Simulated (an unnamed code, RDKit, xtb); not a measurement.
# Isomers of CH7NO2Si2, a sample narrowed down, part 2 of 2

Which of a sample of isomers of CH7NO2Si2 is the most stable in the gas at 298.15 K, and what are its properties? The sample is small against all isomers, and the most stable one of this formula need not be in it.

xtb, the unnamed code and PySCF; isolated molecules. Earlier steps stand in the parts before.

## Step 10: c995a at MP2/def2-TZVPP

Contents of input.yaml:

```yaml
crystal:
  periodic: [false, false, false]
  atoms:
    - {symbol: C, position_ang: [-0.085770, -2.423211, -1.064200]}
    - {symbol: N, position_ang: [-0.388330, -2.640536, 0.258304]}
    - {symbol: O, position_ang: [1.004653, -2.013355, -1.430841]}
    - {symbol: O, position_ang: [2.369030, -3.005461, 0.920849]}
    - {symbol: Si, position_ang: [-1.931557, -3.312318, 0.817593]}
    - {symbol: Si, position_ang: [0.986805, -2.199838, 1.334147]}
    - {symbol: H, position_ang: [-0.906454, -2.647972, -1.787119]}
    - {symbol: H, position_ang: [-1.722437, -4.645455, 1.448801]}
    - {symbol: H, position_ang: [-2.548499, -2.392961, 1.814736]}
    - {symbol: H, position_ang: [-2.805326, -3.438064, -0.382791]}
    - {symbol: H, position_ang: [0.576823, -2.676753, 2.679608]}
    - {symbol: H, position_ang: [1.122114, -0.719176, 1.304419]}
    - {symbol: H, position_ang: [2.630747, -2.802364, 0.009527]}
basis:
  gaussian: {orbitals: def2-TZVPP}
correlation: {method: mp2, frozen_orbitals: {C: 1, Si: 5, H: 0, "N": 1, O: 1}}
```

On the command line:

```sh
$ dft run input.yaml --threads 2 --pin off --max-ram 5220MiB --events-out events.jsonl --progress --plain --runs-dir runs
```

Standard output:

```text
Warning: RAYON_NUM_THREADS=2 ignored (pool sized by the plan → 2); use --threads N
Functional definition: HF
  name "HF"
  exchange = exact_x
  correlation = 0
1815 factors; integrals over basis functions are off by at most 9.5e-4 eV
mean field evaluation 1: about -22422.0147 eV, gradient 5.2e1 eV
mean field evaluation 2: about -22422.3821 eV, gradient 5.3e1 eV
mean field evaluation 4: about -22428.1499 eV, gradient 5.0e0 eV
mean field evaluation 8: about -22428.2555 eV, gradient 5.7e-1 eV
mean field evaluation 16: about -22428.2574 eV, gradient 2.2e-6 eV
mean field -22428.25738369 eV, -824.2232564317 hartree, gradient 2.2e-6 eV, S^2 0.000000; 0 other end points of the search recorded, 0 dependent functions left out
14 core orbitals not correlated: weight in the atoms' cores, before any rotation towards them, 1.000 or more for the frozen orbitals, at most 0.000 for the correlated occupied ones
reference -22428.25738369 eV, -824.2232564317 hartree; 18, 18 occupied and 274, 274 virtual orbitals, 1815 factors
second order -29.46048525 eV of doubles, -0.00000000 eV of singles
Total energy: -22457.71786894 eV, -825.3059092957 hartree
```

Wall time 50 s (2 threads of AMD EPYC (Zen 3), shared host); peak memory 0.93 GiB.

## Step 11: c795a at CCSD(T)/def2-SVP

Contents of input.yaml:

```yaml
basis:
  gaussian:
    orbitals: def2-SVP
crystal:
  periodic: [false, false, false]
  atoms:
    - {symbol: C, position_ang: [-0.643058, -2.026775, -1.419684]}
    - {symbol: "N", position_ang: [-0.565812, -3.529155, 1.227576]}
    - {symbol: O, position_ang: [0.561032, -2.078799, -1.603312]}
    - {symbol: O, position_ang: [1.640534, -1.948207, 0.938038]}
    - {symbol: Si, position_ang: [-1.486874, -2.403870, 0.291872]}
    - {symbol: Si, position_ang: [1.061319, -3.229923, 1.807984]}
    - {symbol: H, position_ang: [-1.299670, -1.741158, -2.293481]}
    - {symbol: H, position_ang: [-2.826718, -2.984872, -0.018059]}
    - {symbol: H, position_ang: [-1.652033, -1.068452, 0.941614]}
    - {symbol: H, position_ang: [-0.925372, -4.480600, 1.270021]}
    - {symbol: H, position_ang: [1.813339, -4.513939, 1.652309]}
    - {symbol: H, position_ang: [1.112716, -2.803731, 3.232339]}
    - {symbol: H, position_ang: [1.525646, -2.026522, -0.032262]}
correlation:
  method: ccsd_t
  frozen_orbitals: {C: 1, Si: 5, H: 0, "N": 1, O: 1}
```

On the command line:

```sh
$ dft run input.yaml --threads 2 --pin off --max-ram 5220MiB --events-out events.jsonl --progress --plain --runs-dir runs
```

Standard output, cut to the lines that bear on the results:

```text
Warning: RAYON_NUM_THREADS=2 ignored (pool sized by the plan → 2); use --threads N
[... 2 set-up lines as earlier in the session ...]
[...]
1237 factors; integrals over basis functions are off by at most 1.3e-3 eV
[...]
mean field -22413.70560884 eV, -823.6884885696 hartree, gradient 1.4e-6 eV, S^2 0.000000; 0 other end points of the search recorded, 0 dependent functions left out
14 core orbitals not correlated: weight in the atoms' cores, before any rotation towards them, 1.000 or more for the frozen orbitals, at most 0.000 for the correlated occupied ones
reference -22413.70560884 eV, -823.6884885696 hartree; 18, 18 occupied and 95, 95 virtual orbitals, 1237 factors
second order -23.38102581 eV of doubles, -0.00000000 eV of singles
cycle   1  -23.97073154 eV  change   -5.9e-1 eV  update   1.3e-1
[...]
cycle  11  -24.84962238 eV  change   -6.6e-6 eV  update   2.5e-5
perturbative correction -0.70916939 eV, -0.0260614944 hartree
Total energy: -22439.26440061 eV, -824.6277568427 hartree
```

Run time: 78 s. Hardware: 2 threads of AMD EPYC (Zen 3), shared host; peak memory 0.77 GiB.

## Step 12: Putting it together

Energies in kcal/mol from c995a; G adds the thermal terms to the CCSD(T)/def2-SVP + MP2/def2-TZVPP - MP2/def2-SVP energy. The columns left of the relaxed level are at the tight-binding geometries.

```csv
label,SMILES,spin,r2SCAN-D4/def2-SVP,"r2SCAN-D4/def2-SVP, relaxed",HF/def2-SVP,MP2/def2-SVP,CCSD(T)/def2-SVP + MP2/def2-TZVPP - MP2/def2-SVP,G,share at equilibrium,T1
c995a,O=CN([SiH3])[SiH2]O,singlet,0.0,0.0,0.0,0.0,0.0,0.0,100.0 %,0.015
c795a,O=C[SiH2]N[SiH2]O,singlet,14.1,15.4,15.3,15.7,11.1,11.2,< 0.1 %,0.015
c795at,O=C[SiH2]N[SiH2]O,triplet,71.7,64.4,58.1,88.0,72.9,71.9,< 0.1 %,0.029
```

Lowest found: c995a, `O=CN([SiH3])[SiH2]O`, a singlet. Bond lengths: C1–N2 1.374 Å, C1–O3 1.221 Å, N2–Si5 1.774 Å, N2–Si6 1.801 Å, O4–Si6 1.652 Å, C1–H7 1.117 Å, Si5–H8 1.490 Å, Si5–H9 1.490 Å, Si5–H10 1.490 Å, Si6–H11 1.485 Å, Si6–H12 1.487 Å, O4–H13 0.970 Å. Some angles: C1–N2–Si5 123.7°, C1–N2–Si6 111.6°, Si5–N2–Si6 124.7°, N2–C1–O3 122.6°, N2–Si6–O4 111.7°, N2–C1–H7 115.4°, O3–C1–H7 122.0°, N2–Si5–H8 110.5°, N2–Si5–H9 109.7°, N2–Si5–H10 106.7°.

```xyz
13

C    -0.0858   -2.4232   -1.0642
N    -0.3883   -2.6405    0.2583
O     1.0047   -2.0134   -1.4308
O     2.3690   -3.0055    0.9208
Si   -1.9316   -3.3123    0.8176
Si    0.9868   -2.1998    1.3341
H    -0.9065   -2.6480   -1.7871
H    -1.7224   -4.6455    1.4488
H    -2.5485   -2.3930    1.8147
H    -2.8053   -3.4381   -0.3828
H     0.5768   -2.6768    2.6796
H     1.1221   -0.7192    1.3044
H     2.6307   -2.8024    0.0095
```

## Step 13: What came out

The summary covers parts 1 to 2.

| quantity | value |
| --- | --- |
| lowest structure found | O=CN([SiH3])[SiH2]O, singlet |
| next finalist | O=C[SiH2]N[SiH2]O, singlet, 11.2 kcal/mol higher in G |
| share at equilibrium, among the finalists | 100.0 % |
| funnel | 14 starts, 14 minima at GFN2-xTB, 6 screening runs, 3 relaxed, 3 ranked |

The search ends on `O=CN([SiH3])[SiH2]O`. Among the finalists first place is clear (11.2 kcal/mol); structures outside the list aren't covered. r2SCAN-D4/def2-SVP, r2SCAN-D4/def2-SVP, relaxed, HF/def2-SVP and MP2/def2-SVP already put its bonding pattern lowest among the structures in one piece. 2 minima inside the window were never screened. Lowest found is not proven lowest: the search is finite, and each finalist counts with one conformer. Only 4 drawn patterns were tried, so whole families of isomers are missing, and the result ranks this sample alone.
